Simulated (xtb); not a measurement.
# Two attempts at C3H6Te (SMILES CC1C[Te]1)

Wanted: a single-point energy of C3H6Te, GFN2-xTB.

The results are computed with xtb 6.7.1.

3 further runs of the same task are left out: 3 that didn't finish.

## (1) Starting point

C3H6Te has 10 atoms, charge 0, and is taken as a singlet. As SMILES, `CC1C[Te]1`. Geometry: a GFN2-xTB relaxation, a rough one for these elements and not checked as a minimum.

Bond lengths: C1–C2 1.495 Å, C2–C3 1.450 Å, C2–Te4 2.191 Å, C3–Te4 2.172 Å, C1–H5 1.088 Å, C1–H6 1.092 Å, C1–H7 1.088 Å, C2–H8 1.081 Å, C3–H9 1.077 Å, C3–H10 1.077 Å. Some angles: C1–C2–C3 120.1°, C1–C2–Te4 117.0°, C3–C2–Te4 69.9°, C2–C3–Te4 71.3°, C2–Te4–C3 38.8°, C1–C2–H8 114.4°, C3–C2–H8 116.5°, Te4–C2–H8 111.3°, C2–C1–H5 111.2°, C2–C1–H6 109.6°.

## (2) The input as first written

File xtb.inp:

```
$chrg 0
$spin 0
$end
```

File mol.xyz:

```xyz
10

C     -0.96726000     0.70809000    -0.36664000
C     -0.16692000    -0.50768000    -0.02651000
C      1.11223000    -0.37241000     0.64337000
Te     1.46017000    -1.04167000    -1.39364000
H     -1.65642000     0.50848000    -1.18479000
H     -1.55346000     1.01587000     0.50132000
H     -0.31604000     1.53185000    -0.65033000
H     -0.75856000    -1.37304000     0.23575000
H      1.37860000    -1.09405000     1.39681000
H      1.46765000     0.62455000     0.84466000
```

On the command line:

```console
$ xtb mol.xyz --iterations 12 --input xtb.inp --sp > out.txt
```

The log of the run:

```text
* xtb version 6.7.1
   ID    Z sym.   atoms
    1    6 C      1-3
    2   52 Te     4
    3    1 H      5-10

           -------------------------------------------------
          |                Calculation Setup                |
           -------------------------------------------------

          program call               : xtb mol.xyz --iterations 12 --input xtb.inp --sp
          coordinate file            : mol.xyz
          omp threads                :                     1

           -------------------------------------------------
          |                 G F N 2 - x T B                 |
           -------------------------------------------------

[... 2 lines left out ...]
        zeta-weighting                 0.500000
[... 34 lines left out ...]
          :  -> SCF convergence          0.1000000E-05 Eh   :
          :  -> wf. convergence          0.1000000E-03 e    :
[... 12 lines left out ...]
   *** convergence criteria cannot be satisfied within 12 iterations ***
[... 1 line left out ...]
         #    Occupation            Energy/Eh            Energy/eV
      -------------------------------------------------------------
         1        2.0000           -0.8076333             -21.9768
       ...           ...                  ...                  ...
         6        2.0000           -0.4991407             -13.5823
         7        2.0000           -0.4975562             -13.5392
         8        2.0000           -0.4688836             -12.7590
[... 8 lines of this table left out ...]
        17                          0.0608712               1.6564
       ...                                ...                  ...
        27                          0.4109429              11.1823
      -------------------------------------------------------------
                  HL-Gap            0.1245004 Eh            3.3878 eV
             Fermi-level           -0.2860842 Eh           -7.7847 eV

 SCC (total)                   0 d,  0 h,  0 min,  0.012 sec
 SCC setup                      ...        0 min,  0.000 sec (  1.326%)
 Dispersion                     ...        0 min,  0.000 sec (  0.737%)
 classical contributions        ...        0 min,  0.000 sec (  0.253%)
 integral evaluation            ...        0 min,  0.002 sec ( 14.067%)
 iterations                     ...        0 min,  0.006 sec ( 50.129%)
 molecular gradient             ...        0 min,  0.004 sec ( 30.924%)
 printout                       ...        0 min,  0.000 sec (  2.237%)

########################################################################
[ERROR] Program stopped due to fatal error
-3- Single point calculation terminated
-2- xtb_calculator_singlepoint: Electronic structure method terminated
-1- scf: Self consistent charge iterator did not converge
########################################################################
```

Standard error:

```text
ERROR STOP
Error termination. Backtrace:
abnormal termination of xtb
```

Run time: 0.19 s. Hardware: 1 thread of Intel Xeon at 2.50GHz (Skylake/Cascade Lake), shared host.

## (3) Diagnosis

The iterations ended before the threshold was met.

The log says `1- scf: Self consistent charge iterator did not converge`. In place of `xtb mol.xyz --iterations 12 --input xtb.inp --sp > out.txt` the sound input has `xtb --iterations 20 -I xcontrol --gfn2 --scc -P 1 -- struc.xyz > out.txt`. 

## (4) Second attempt

File xcontrol:

```
$chrg 0
$spin 0
$end
```

File struc.xyz:

```xyz
10

C     -0.96726000     0.70809000    -0.36664000
C     -0.16692000    -0.50768000    -0.02651000
C      1.11223000    -0.37241000     0.64337000
Te     1.46017000    -1.04167000    -1.39364000
H     -1.65642000     0.50848000    -1.18479000
H     -1.55346000     1.01587000     0.50132000
H     -0.31604000     1.53185000    -0.65033000
H     -0.75856000    -1.37304000     0.23575000
H      1.37860000    -1.09405000     1.39681000
H      1.46765000     0.62455000     0.84466000
```

On the command line:

```console
$ xtb --iterations 20 -I xcontrol --gfn2 --scc -P 1 -- struc.xyz > out.txt
```

The log of the run, cut to the lines that bear on the results:

```text
* xtb version 6.7.1
[...]
          :  # basis functions                  28          :
[...]
          :  # electrons                        24          :
[...]
          :  Hamiltonian                  GFN2-xTB          :
[...]
          :  net charge                          0          :
          :  unpaired electrons                  0          :
[...]
   *** convergence criteria satisfied after 14 iterations ***
[...]
         ::                     SUMMARY                     ::
         :::::::::::::::::::::::::::::::::::::::::::::::::::::
         :: total energy             -12.531627703734 Eh    ::
         :: gradient norm              0.000196051131 Eh/a0 ::
         :: HOMO-LUMO gap              3.387783642517 eV    ::
         ::.................................................::
         :: SCC energy               -12.686084758943 Eh    ::
         :: -> isotropic ES            0.001307894751 Eh    ::
         :: -> anisotropic ES          0.001195094748 Eh    ::
         :: -> anisotropic XC         -0.001719381876 Eh    ::
         :: -> dispersion             -0.005999553944 Eh    ::
         :: repulsion energy           0.154457055208 Eh    ::
         :: add. restraining           0.000000000000 Eh    ::
         :: total charge              -0.000000000000 e     ::
         :::::::::::::::::::::::::::::::::::::::::::::::::::::
[...]
        12        2.0000           -0.3483333              -9.4786 (HOMO)
        13                         -0.2238346              -6.0908 (LUMO)
[...]
molecular dipole:
                 x           y           z       tot (Debye)
 q only:       -0.104       0.101      -0.007
   full:       -0.519       0.336       0.641       2.264
molecular quadrupole (traceless):
[...]
          | TOTAL ENERGY              -12.531627703734 Eh   |
          | GRADIENT NORM               0.000196051131 Eh/α |
          | HOMO-LUMO GAP               3.387783642517 eV   |
           -------------------------------------------------
[...]
```

Standard error:

```text
normal termination of xtb
```

Wall time 0.084 s (1 thread of Intel Xeon at 2.50GHz (Skylake/Cascade Lake), shared host).

## (5) What came out

At GFN2-xTB:

```
                      quantity          value
                  total energy   -12.53163 Eh
                 dipole moment         2.26 D
                   HOMO energy       -9.48 eV
                   LUMO energy       -6.09 eV
                 HOMO–LUMO gap        3.39 eV
             dispersion energy  -15.75 kJ/mol
mean polarisability (D4 model)     73.0 bohr³
```

Mulliken charges run from -0.10 on C1 to +0.04 on H7.
